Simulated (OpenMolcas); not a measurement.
**InSiH3ClO (SMILES [SiH3][O][In][Cl]), step by step**

Wanted: a single-point energy (ROHF/ANO-RCC-VDZP), then the vertical excitations (CASSCF(5,5)/ANO-RCC-VDZP), then energy and gradient (CASSCF(5,5)/ANO-RCC-VDZP), then the excited states (CASPT2[IPEA 0.15](5,5)/ANO-RCC-VDZP), then the excited states (CASPT2[IPEA 0](5,5)/ANO-RCC-VDZP), then the excited states (CASPT2[IPEA 0](5,5)/ANO-RCC-VDZP), then the vertical excitations (PC-NEVPT2(5,5)/ANO-RCC-VDZP) of InSiH3ClO. 

Program for the calculation: OpenMolcas 26.06.

2 further runs of the same task are left out: 1 that didn't finish, 1 set aside as unsound or not needed.

## Step 1: The structure to begin with

InSiH3ClO has 7 atoms, charge 0, and is taken as a doublet. As SMILES, `[SiH3][O][In][Cl]`. Geometry: relaxed at PBE0-D4/def2-TZVP. This is one conformer, not always the lowest.

Bond lengths: Si1–O2 1.634 Å, O2–In3 1.993 Å, In3–Cl4 2.351 Å, Si1–H5 1.491 Å, Si1–H6 1.486 Å, Si1–H7 1.491 Å. Angles: Si1–O2–In3 137.3°, O2–In3–Cl4 115.6°, O2–Si1–H5 111.6°, O2–Si1–H6 108.5°, O2–Si1–H7 111.6°, H5–Si1–H6 108.8°, H5–Si1–H7 107.5°, H6–Si1–H7 108.8°.

## Step 2: A single-point energy at ROHF/ANO-RCC-VDZP (DKH2, RICD fitting, scramble 0.25) (run 1)

The input, mol.xyz:

```xyz
7

Si     0.016600     1.144600     0.460800
O      0.203700    -0.441600     0.114500
In    -0.437600    -1.723300    -1.270600
Cl     0.330700    -3.933200    -1.041200
H      0.496200     2.009500    -0.655300
H      0.803700     1.457800     1.681900
H     -1.413400     1.486100     0.709900
```

The input, step1.inp:

```
* ClH3InOSi Hartree-Fock
>>> EXPORT MOLCAS_PRINT=2

&GATEWAY
 Coord=mol.xyz
 Basis=ANO-RCC-VDZP
 Group=NoSym
 RICD

&SEWARD

&SCF
 UHF
 Spin=2
 Scramble=0.25
 PrOrbitals=1 1

&RASSCF
 FileOrb=$Project.UnaOrb
 Spin=2
 Nactel=1 0 0
 Inactive=45
 Ras2=1
 OutOrbitals=Canonical
 OrbListing=Nothing
```

Started as:

```bash
$ export MOLCAS_MEM=1860
$ pymolcas step1.inp > step1.log
```

Output:

```text
--- Start Module: gateway ---
[...]
--- Stop Module: gateway /rc=_RC_ALL_IS_WELL_ ---
[...]
      Basis functions          108
[...]
--- Start Module: scf ---
[...]
       Convergence after  16 Iterations
[...]
::    Total SCF energy                              -6704.3371407734
[...]
      Total spin, S                                     0.5047795065
[...]
--- Stop Module: scf /rc=_RC_ALL_IS_WELL_ ---
[...]
--- Start Module: rasscf ---
[...]
      Number of active orbitals                  1
[...]
      Spin quantum number                      0.5
[...]
      Active orbitals                            1
[...]
      Number of CSFs                             1
[...]
      Number of root(s) required                 1
[...]
      Convergence after 10 iterations
[...]
      printout of CI-coefficients larger than  0.05 for root  1
      energy=   -6704.334979
      conf/sym  1     Coeff  Weight
             1  u   1.00000 1.00000
      Natural orbitals and occupation numbers for root  1
      sym 1:   1.000000
      ************************************************************************************************************************
      *                                                    Final results                                                     *
[...]
::    RASSCF root number  1 Total energy:  -6704.33497873
[...]
      Total electronic charge=   91.000000
      Total            charge=   -0.000000
[...]
      Dipole Moment (debye):
      Origin of the operator (angstrom)=   -0.1783   -1.5523   -0.8429
                   X= -2.1831E+00               Y=  1.7026E+00               Z= -2.3990E+00           Total=  3.6634E+00
      Quadrupole Moment (debye*angstrom):
[...]
--- Stop Module: rasscf /rc=_RC_ALL_IS_WELL_ ---
[...]
```

Run time: 32 s. Hardware: 1 thread of AMD EPYC 7R43 (Zen 3), shared host; peak memory 0.38 GiB.

## Step 3: The vertical excitations at CASSCF(5,5)/ANO-RCC-VDZP (DKH2, RICD fitting, 3 states averaged) (run 2)

mol.xyz is that of step 2.

The input, step2.input:

```
&gateway
coord=mol.xyz
basis=ANO-RCC-VDZP
group=NoSym
ricd
&seward
&rasscf
fileorb=$CurrDir/step1.RasOrb
spin=2
nactel=5 0 0
inactive=43
ras2=5
ciroot=3 3 1
orblisting=Nothing
orbappear=Compact
```

Started as:

```bash
$ export MOLCAS_MEM=1860
$ pymolcas step2.input > step2.log
```

Output:

```text
--- Start Module: gateway ---
[...]
--- Stop Module: gateway /rc=_RC_ALL_IS_WELL_ ---
[...]
--- Start Module: seward ---
[...]
      Basis functions          108
--- Stop Module: seward /rc=_RC_ALL_IS_WELL_ ---
[...]
--- Start Module: rasscf ---
[...]
      Number of active orbitals                  5
[...]
      Spin quantum number                      0.5
[...]
      Active orbitals                            5
[...]
      Number of CSFs                            75
[...]
      Number of root(s) required                 3
[...]
      Convergence after 24 iterations
[...]
      printout of CI-coefficients larger than  0.05 for root  1
      energy=   -6704.347763
      conf/sym  11111     Coeff  Weight
             1  22u00  -0.97463 0.94991
             5  2200u   0.10501 0.01103
             6  2udu0   0.07395 0.00547
            12  ud2u0   0.05554 0.00308
            15  0220u  -0.06629 0.00439
            16  2uud0  -0.05508 0.00303
[...]
      Natural orbitals and occupation numbers for root  1
      sym 1:   1.964999   1.985033   1.005029   0.019071   0.025867
      Natural orbitals and occupation numbers for root  2
      sym 1:   1.961569   1.263569   1.430841   0.328581   0.015440
      Natural orbitals and occupation numbers for root  3
      sym 1:   1.915909   1.734502   0.597494   0.735799   0.016296
      ************************************************************************************************************************
      *                                                    Final results                                                     *
[...]
::    RASSCF root number  1 Total energy:  -6704.34776329
::    RASSCF root number  2 Total energy:  -6704.22843999
::    RASSCF root number  3 Total energy:  -6704.21591227
[...]
      Total electronic charge=   91.000000
      Total            charge=   -0.000000
[...]
      Dipole Moment (debye):
      Origin of the operator (angstrom)=   -0.1783   -1.5523   -0.8429
                   X= -1.6683E+00               Y=  4.5876E+00               Z= -5.7750E-01           Total=  4.9156E+00
      Quadrupole Moment (debye*angstrom):
[...]
--- Stop Module: rasscf /rc=_RC_ALL_IS_WELL_ ---
[...]
```

Run time: 35 s. Hardware: 1 thread of AMD EPYC 7R43 (Zen 3), shared host; peak memory 0.38 GiB.

The roots found:

```
excited state  energy (eV)
            1        3.247
            2        3.588
```

## Step 4: Energy and forces at CASSCF(5,5)/ANO-RCC-VDZP (DKH2, RICD fitting, root 2, 3 states averaged) (run 3)

mol.xyz is that of step 3.

The input, step3.input:

```
&gateway
  coord
  mol.xyz
  basis
  ANO-RCC-VDZP
  group
  NoSym
  ricd

&seward

&rasscf
  fileorb
  $CurrDir/step2.RasOrb
  spin
  2
  nactel
  5 0 0
  inactive
  43
  ras2
  5
  ciroot
  3 3 1
  rlxroot
  2
  orblisting
  Nothing
  orbappear
  Compact

&alaska
```

Started as:

```bash
$ export MOLCAS_MEM=1860
$ pymolcas step3.input > step3.log
```

Output:

```text
--- Start Module: gateway ---
[...]
--- Stop Module: gateway /rc=_RC_ALL_IS_WELL_ ---
[...]
      Basis functions          108
[...]
      Number of active orbitals                  5
[...]
      Spin quantum number                      0.5
[...]
      Active orbitals                            5
[...]
      Number of CSFs                            75
[...]
      Number of root(s) required                 3
[...]
      Convergence after  4 iterations
[...]
      printout of CI-coefficients larger than  0.05 for root  1
      energy=   -6704.347763
      conf/sym  11111     Coeff  Weight
             1  22u00  -0.97463 0.94991
             5  2200u   0.10500 0.01103
             6  2udu0   0.07395 0.00547
            12  ud2u0   0.05554 0.00308
            15  0220u  -0.06629 0.00439
            16  2uud0  -0.05508 0.00303
[...]
      Natural orbitals and occupation numbers for root  1
      sym 1:   1.964999   1.985033   1.005029   0.019072   0.025867
      Natural orbitals and occupation numbers for root  2
      sym 1:   1.961572   1.263542   1.430892   0.328555   0.015440
      Natural orbitals and occupation numbers for root  3
      sym 1:   1.915907   1.734529   0.597444   0.735825   0.016296
      ************************************************************************************************************************
      *                                                    Final results                                                     *
[...]
::    RASSCF root number  1 Total energy:  -6704.34776254
::    RASSCF root number  2 Total energy:  -6704.22844056
::    RASSCF root number  3 Total energy:  -6704.21591246
[...]
      Total electronic charge=   91.000000
      Total            charge=   -0.000000
[...]
--- Start Module: mclr ---
[...]
      Dipole Moment (debye):
      Origin of the operator (angstrom)=   -0.1783   -1.5523   -0.8429
                   X= -5.4688E-01               Y=  6.7469E+00               Z=  1.8138E+00           Total=  7.0079E+00
      Quadrupole Moment (debye*angstrom):
[...]
--- Stop Module: mclr /rc=_RC_ALL_IS_WELL_ ---
[...]
--- Start Module: alaska ---
[...]
 *              Molecular gradients               *
 **************************************************
  Irreducible representation: a
 ------------------------------------------------------------------------------------------
                              X                       Y                       Z
 ------------------------------------------------------------------------------------------
  SI1               7.33565331667507E-03   -8.01851222070198E-02   -2.04526945787844E-02
  O2               -3.64539598498528E-02    1.98943541503738E-04   -5.07776614781470E-02
  IN3               4.26714562756061E-02    3.53005121171570E-02    7.30874102150452E-02
  CL4              -1.01090872534524E-02    1.95468378987584E-02   -6.65579221573775E-03
  H5                8.94921018037564E-05    1.10235388694173E-02   -2.01321232160279E-03
  H6                2.09615569087651E-03    4.67616810357718E-03    4.72787828724197E-03
  H7               -5.62971028163783E-03    9.43912167626282E-03    2.08407209226591E-03
 ------------------------------------------------------------------------------------------
--- Stop Module: alaska /rc=_RC_ALL_IS_WELL_ ---
[...]
```

It took 56 s on 1 thread of AMD EPYC 7R43 (Zen 3), shared host; peak memory 0.37 GiB.

The roots found:

```
excited state  energy (eV)
            1        3.247
            2        3.588
```

## Step 5: The vertical excitations at CASPT2[IPEA 0.15](5,5)/ANO-RCC-VDZP (DKH2, RICD fitting, ipea shift 0.15 Eh, pt2 variant XMS, 3 states averaged) (run 4)

mol.xyz is that of step 4.

The input, step4.input:

```
* ClH3InOSi CASPT2
&GATEWAY
Coord=mol.xyz
Basis=ANO-RCC-VDZP
Group=NoSym
RICD
&SEWARD
&RASSCF
FileOrb=$CurrDir/step2.RasOrb
Spin=2
Nactel=5 0 0
Inactive=43
Ras2=5
CIRoot=3 3 1
OrbListing=Nothing
OrbAppear=Compact
&CASPT2
XMultistate=all
IPEA=0.15
Imaginary=0.2
&RASSI
NrOfJobIphs=1 all
IphNames
JOBMIX
EJob
```

Started as:

```bash
$ export MOLCAS_MEM=1860
$ pymolcas step4.input > step4.log
```

Output:

```text
--- Start Module: gateway ---
[...]
--- Stop Module: gateway /rc=_RC_ALL_IS_WELL_ ---
[...]
      Basis functions          108
[...]
      Number of active orbitals                  5
[...]
      Spin quantum number                      0.5
[...]
      Active orbitals                            5
[...]
      Number of CSFs                            75
[...]
      Number of root(s) required                 3
[...]
      Convergence after  4 iterations
[...]
      printout of CI-coefficients larger than  0.05 for root  1
      energy=   -6704.347763
      conf/sym  11111     Coeff  Weight
             1  22u00  -0.97463 0.94991
             5  2200u   0.10500 0.01103
             6  2udu0   0.07395 0.00547
            12  ud2u0   0.05554 0.00308
            15  0220u  -0.06629 0.00439
            16  2uud0  -0.05508 0.00303
[...]
      Natural orbitals and occupation numbers for root  1
      sym 1:   1.964999   1.985033   1.005029   0.019072   0.025867
      Natural orbitals and occupation numbers for root  2
      sym 1:   1.961572   1.263542   1.430892   0.328555   0.015440
      Natural orbitals and occupation numbers for root  3
      sym 1:   1.915907   1.734529   0.597444   0.735825   0.016296
      ************************************************************************************************************************
      *                                                    Final results                                                     *
[...]
::    RASSCF root number  1 Total energy:  -6704.34776254
::    RASSCF root number  2 Total energy:  -6704.22844056
[...]
      Total electronic charge=   91.000000
      Total            charge=   -0.000000
[...]
      Dipole Moment (debye):
      Origin of the operator (angstrom)=   -0.1783   -1.5523   -0.8429
                   X= -1.6684E+00               Y=  4.5876E+00               Z= -5.7759E-01           Total=  4.9156E+00
      Quadrupole Moment (debye*angstrom):
[...]
--- Start Module: caspt2 ---
[...]
::    XMS-CASPT2 Root  3     Total energy:  -6705.11156756
[...]
--- Stop Module: caspt2 /rc=_RC_ALL_IS_WELL_ ---
[...]
--- Start Module: rassi ---
[...]
 ###    WARNING: EJOB used when HEFF is available, possible                  ###
 ###    extra interaction between states is ignored!                         ###
 ###############################################################################
[...]
::    RASSI State    1     Total energy:   -6705.24385868053832
::    RASSI State    2     Total energy:   -6705.12197098752222
::    RASSI State    3     Total energy:   -6705.11156756328637
[...]
  SPIN-FREE ENERGIES:
  (Shifted by EMIN (a.u.) =      -6705.2438586805)
 SF State       Relative EMIN(au)   Rel lowest level(eV)    D:o, cm**(-1)
     1             0.0000000000        0.0000000000              0.0000
     2             0.1218876930        3.3167330933          26751.2565
     3             0.1322911173        3.5998246885          29034.5442
[...]
--- Stop Module: rassi /rc=_RC_ALL_IS_WELL_ ---
[...]
```

It took 33 s on 1 thread of AMD EPYC 7R43 (Zen 3), shared host; peak memory 0.37 GiB.

The roots found:

```
excited state  energy (eV)  strength
            1        3.317    0.0010
            2        3.600    0.1006
```

(Part 1 of 2 ends here.)
